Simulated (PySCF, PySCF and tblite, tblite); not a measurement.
**C₆H₁₀N₂: a path driven as rotation about a bond, and NMR exchange**

How fast is rotation about a bond in C₆H₁₀N₂ (`[H]/N=C/[C@]1(C)NCC1=C`), and when do the exchanging lines merge?

Programs: PySCF 2.14.0 with density-fitted response routines of our own, and tblite 0.8.0. All values are computed, except where a source is named. Atoms count from 0 throughout.

## 1. The molecule as given

18 atoms, charge 0, multiplicity 1; geometry from: force field or distance geometry start.

Bonds of the start (Å): C0–C1 1.33, C0–H8 1.08, C0–H9 1.07, C1–C2 1.52, C1–C4 1.52, C2–H10 1.08, C2–H11 1.10, C2–N3 1.47, C4–C5 1.52, C4–C6 1.58, C5–H13 1.10, C5–H14 1.09, C5–H15 1.08, C6–H16 1.10, C6–N7 1.30, N3–C4 1.47, N3–H12 1.03, N7–H17 1.03.

## 2. GFN2-xTB relaxation, start minimum

Job settings and geometry (Å):

```
{"job": {"xc": "GFN2-xTB", "basis": "xTB", "kind": "relax"}, "charge": 0, "multiplicity": 1}
C      1.533700     0.293000    -1.650800
C      0.974400     0.247400    -0.440800
C      1.404700     0.745700     0.929500
N      0.287500    -0.032000     1.473000
C     -0.287900    -0.344900     0.160100
C     -0.517500    -1.832800    -0.038400
C     -1.543300     0.555500    -0.167900
N     -2.101400     1.297300     0.742900
H      1.036400    -0.164300    -2.498800
H      2.474700     0.788700    -1.796700
H      2.377300     0.433500     1.284600
H      1.294500     1.825800     1.086300
H     -0.375600     0.535200     2.028400
H      0.384200    -2.420400     0.207400
H     -1.334000    -2.179700     0.602200
H     -0.782500    -2.056000    -1.062000
H     -1.929900     0.527800    -1.193900
H     -2.904300     1.786700     0.323200
```

The run is started by

```console
$ OMP_NUM_THREADS=1 python ens_run.py task.json out
```

This one command runs the whole study; its stages follow in the order run.

Log:

```text
step      E/eV     max force
  0    -644.68158    2.992
  1    -644.79959    2.539
  2    -644.86433    0.596
  3    -644.89722    0.639
  4    -644.94224    0.695
  5    -644.96444    0.616
  6    -644.98207    0.446
  7    -644.98931    0.246
  8    -644.99332    0.125
  9    -644.99586    0.147
 10    -644.99727    0.107
 11    -644.99842    0.078
 12    -644.99910    0.067
 13    -644.99970    0.058
 14    -645.00037    0.075
 15    -645.00126    0.084
 16    -645.00220    0.087
 17    -645.00305    0.089
 18    -645.00381    0.066
 19    -645.00456    0.082
 20    -645.00526    0.064
 21    -645.00581    0.053
 22    -645.00617    0.047
 23    -645.00642    0.044
 24    -645.00660    0.034
 25    -645.00671    0.022
 26    -645.00679    0.021
 27    -645.00689    0.029
 28    -645.00703    0.034
 29    -645.00722    0.033
 30    -645.00745    0.042
 31    -645.00771    0.039
 32    -645.00800    0.040
 33    -645.00825    0.035
 34    -645.00847    0.033
 35    -645.00868    0.043
 36    -645.00892    0.043
 37    -645.00917    0.046
 38    -645.00937    0.038
 39    -645.00949    0.034
 40    -645.00961    0.027
 41    -645.00975    0.027
 42    -645.00992    0.029
 43    -645.01006    0.033
 44    -645.01017    0.028
 45    -645.01028    0.038
 46    -645.01042    0.041
 47    -645.01055    0.031
 48    -645.01065    0.018
 49    -645.01070    0.014
 50    -645.01073    0.014
 51    -645.01076    0.017
 52    -645.01078    0.011
 53    -645.01079    0.008
 54    -645.01080    0.007
 55    -645.01081    0.007
 56    -645.01082    0.007
 57    -645.01083    0.008
 58    -645.01084    0.008
 59    -645.01085    0.009
 60    -645.01086    0.009
 61    -645.01087    0.009
 62    -645.01088    0.009
 63    -645.01089    0.005
 64    -645.01089    0.004
 65    -645.01089    0.004
 66    -645.01089    0.004
 67    -645.01090    0.005
 68    -645.01090    0.004
 69    -645.01090    0.004
 70    -645.01090    0.004
 71    -645.01090    0.005
 72    -645.01091    0.004
 73    -645.01091    0.003
 74    -645.01091    0.003
```

The energy fell by 0.329 eV, and the atoms moved 0.11 Å (root mean square).

## 3. Relaxed scan, rotation

Job settings and geometry (Å):

```
{"job": {"xc": "GFN2-xTB", "basis": "xTB", "coordinate": [["t", [4, 6, 7, 17], 0.5], ["t", [16, 6, 7, 17], 0.5]], "kind": "drive"}, "charge": 0, "multiplicity": 1}
C      1.456917     0.324660    -1.630571
C      0.952756     0.278615    -0.417306
C      1.361102     0.747784     0.947482
N      0.260354    -0.036747     1.529441
C     -0.294933    -0.331115     0.198505
C     -0.522548    -1.816966    -0.056943
C     -1.500296     0.478868    -0.172091
N     -1.941301     1.349070     0.616565
H      0.956540    -0.123632    -2.472238
H      2.397828     0.810099    -1.828820
H      2.341937     0.412307     1.294632
H      1.285932     1.832441     1.076702
H     -0.380240     0.490090     2.113041
H      0.374820    -2.366247     0.212038
H     -1.348187    -2.175234     0.553164
H     -0.747642    -1.991163    -1.106280
H     -1.910702     0.249426    -1.165434
H     -2.751095     1.874062     0.296458
```

Log:

```text
point  coordinate     E/eV
  0    103.600     -644.95222
  1    117.600     -644.78676
  2    131.900     -644.52396
  3    147.300     -644.20737
  4    164.600     -644.07878
  5    179.700     -644.08122
  6    194.700     -644.07862
  7    210.000     -644.09200
  8    227.500     -644.47750
  9    241.800     -644.75088
 10    255.800     -644.92339
 11    269.700     -644.98136
```

The highest point is number 6, 20.1 kcal/mol above the first.

## 4. Nudged elastic band, leg 1

Changed since step 3:

```diff
@@ -1,2 +1,2 @@
-{"job": {"xc": "GFN2-xTB", "basis": "xTB", "coordinate": [["t", [4, 6, 7, 17], 0.5], ["t", [16, 6, 7, 17], 0.5]], "kind": "drive"}, "charge": 0, "multiplicity": 1}
+{"job": {"xc": "GFN2-xTB", "basis": "xTB", "kind": "neb"}, "charge": 0, "multiplicity": 1}
 C      1.456917     0.324660    -1.630571
```

Log:

```text
image   E - E0 / eV
  0       0.0000
  1       0.0309
  2       0.0472
  3       0.1054
  4       3.4363
  5       4.8995
  6       0.0270
```

The run did not converge, so its numbers are no properties of the molecule.

## 5. Saddle search, leg 1

Job settings and geometry (Å):

```
{"job": {"xc": "GFN2-xTB", "basis": "xTB", "kind": "saddle"}, "charge": 0, "multiplicity": 1}
C      1.393795     0.315949    -1.695212
C      0.913745     0.284180    -0.470356
C      1.301316     0.870626     0.855881
N      0.252975     0.061942     1.499297
C     -0.279312    -0.365910     0.194405
C     -0.420438    -1.873186     0.034352
C     -1.555264     0.348334    -0.229934
N     -2.061641     1.281896     0.380391
H      0.920266    -0.210639    -2.506420
H      2.284909     0.872838    -1.932133
H      2.301389     0.616379     1.217756
H      1.167466     1.956523     0.912399
H     -0.420363     0.583426     2.053173
H      0.495146    -2.358226     0.360488
H     -1.248884    -2.240735     0.635558
H     -0.598352    -2.120222    -1.009387
H     -1.977573    -0.046452    -1.173905
H     -2.469177     2.023277     0.873648
```

Log:

```text
step      E/eV     max force
  0    -644.07862   0.1147
  1    -644.08141   0.1449
  2    -644.08208   0.0510
  3    -644.08176   0.1833
  4    -644.08228   0.0624
  5    -644.08231   0.1022
  6    -644.08239   0.0014
lowest wavenumbers (cm-1): -1106.3 76.8 96.0 151.0 170.2 225.4
```

Point group C1; 1 imaginary mode, 1106i cm⁻¹, carried by H17, N7. Steps downhill from it reached both ends.

At the saddle the angle C6–N7–H17 (179°) is nearly straight.

## 6. Shieldings, start: PBE0/pcSseg-1

Job settings and geometry (Å):

```
{"job": {"kind": "nmr", "xc": "PBE0", "basis": "pcSseg-1", "pop": false}, "charge": 0, "multiplicity": 1}
C      1.456917     0.324660    -1.630571
C      0.952756     0.278615    -0.417306
C      1.361102     0.747784     0.947482
N      0.260354    -0.036747     1.529441
C     -0.294933    -0.331115     0.198505
C     -0.522548    -1.816966    -0.056943
C     -1.500296     0.478868    -0.172091
N     -1.941301     1.349070     0.616565
H      0.956540    -0.123632    -2.472238
H      2.397828     0.810099    -1.828820
H      2.341937     0.412307     1.294632
H      1.285932     1.832441     1.076702
H     -0.380240     0.490090     2.113041
H      0.374820    -2.366247     0.212038
H     -1.348187    -2.175234     0.553164
H     -0.747642    -1.991163    -1.106280
H     -1.910702     0.249426    -1.165434
H     -2.751095     1.874062     0.296458
```

Log:

```text
coarse grid: 14840 points
cycle   1  E = -343.5260139138  dE =  1.180e+00  |g| = 5.027e-01  |ddm| = 3.921e+00
cycle   2  E = -343.4861286490  dE =  3.989e-02  |g| = 6.793e-01  |ddm| = 1.219e+00
cycle   3  E = -343.5844661925  dE = -9.834e-02  |g| = 1.397e-01  |ddm| = 7.208e-01
cycle   4  E = -343.5887218267  dE = -4.256e-03  |g| = 3.983e-02  |ddm| = 1.530e-01
cycle   5  E = -343.5890644214  dE = -3.426e-04  |g| = 1.142e-02  |ddm| = 5.020e-02
cycle   6  E = -343.5890887312  dE = -2.431e-05  |g| = 3.898e-03  |ddm| = 1.282e-02
cycle   7  E = -343.5890919643  dE = -3.233e-06  |g| = 9.620e-04  |ddm| = 4.425e-03
final grid: 142952 points
cycle   8  E = -343.6339296117  dE = -4.687e-05  |g| = 7.989e-03  |ddm| = 4.201e-02
cycle   9  E = -343.6339276833  dE =  1.928e-06  |g| = 8.619e-03  |ddm| = 1.738e-02
cycle  10  E = -343.6339456964  dE = -1.801e-05  |g| = 1.002e-03  |ddm| = 9.361e-03
cycle  11  E = -343.6339459030  dE = -2.066e-07  |g| = 3.301e-04  |ddm| = 1.117e-03
cycle  12  E = -343.6339459265  dE = -2.348e-08  |g| = 8.737e-05  |ddm| = 3.355e-04
cycle  13  E = -343.6339459281  dE = -1.567e-09  |g| = 3.001e-05  |ddm| = 1.123e-04
cycle  14  E = -343.6339459282  dE = -1.668e-10  |g| = 1.206e-05  |ddm| = 3.652e-05
converged SCF energy = -343.6339459282

GIAO shielding tensors (ppm)
atom      isotropic    diamagn.    paramagn.     s11        s22        s33       span
  0 C       76.645     253.813    -177.168    -32.239     91.446    170.729    202.968
  1 C       23.968     261.810    -237.842    -85.600     18.656    138.849    224.449
  2 C      134.112     246.486    -112.374    112.664    128.651    161.021     48.358
  3 N      229.888     322.704     -92.816    191.522    225.523    272.619     81.097
  4 C      112.303     248.655    -136.352     91.141    114.935    130.833     39.693
  5 C      159.737     244.389     -84.652    144.204    152.050    182.956     38.751
  6 C        9.115     252.535    -243.420   -101.898     10.860    118.382    220.281
  7 N      -66.132     320.337    -386.468   -384.024    -62.497    248.126    632.150
  8 H       26.493      31.959      -5.466     22.800     25.518     31.162      8.362
  9 H       26.599      29.557      -2.958     23.738     25.626     30.433      6.696
 10 H       27.560      28.982      -1.423     23.823     25.624     33.232      9.408
 11 H       27.586      29.844      -2.259     23.971     26.211     32.575      8.604
 12 H       28.739      34.289      -5.550     23.022     26.085     37.111     14.089
 13 H       29.954      29.857       0.096     26.537     28.559     34.765      8.228
 14 H       30.503      29.395       1.108     26.765     28.242     36.501      9.736
 15 H       30.413      30.544      -0.131     26.654     28.331     36.253      9.599
 16 H       23.415      31.854      -8.439     22.203     22.682     25.361      3.158
 17 H       21.117      29.665      -8.548     14.578     24.228     24.544      9.965
```

Run time: 98 s. Hardware: 1 thread of Intel Xeon at 2.50GHz, shared host; peak memory 0.85 GiB.

Key values: HOMO -6.42 eV, LUMO -0.38 eV; dipole 2.17 D.

(Part 1 of 2 ends here.)
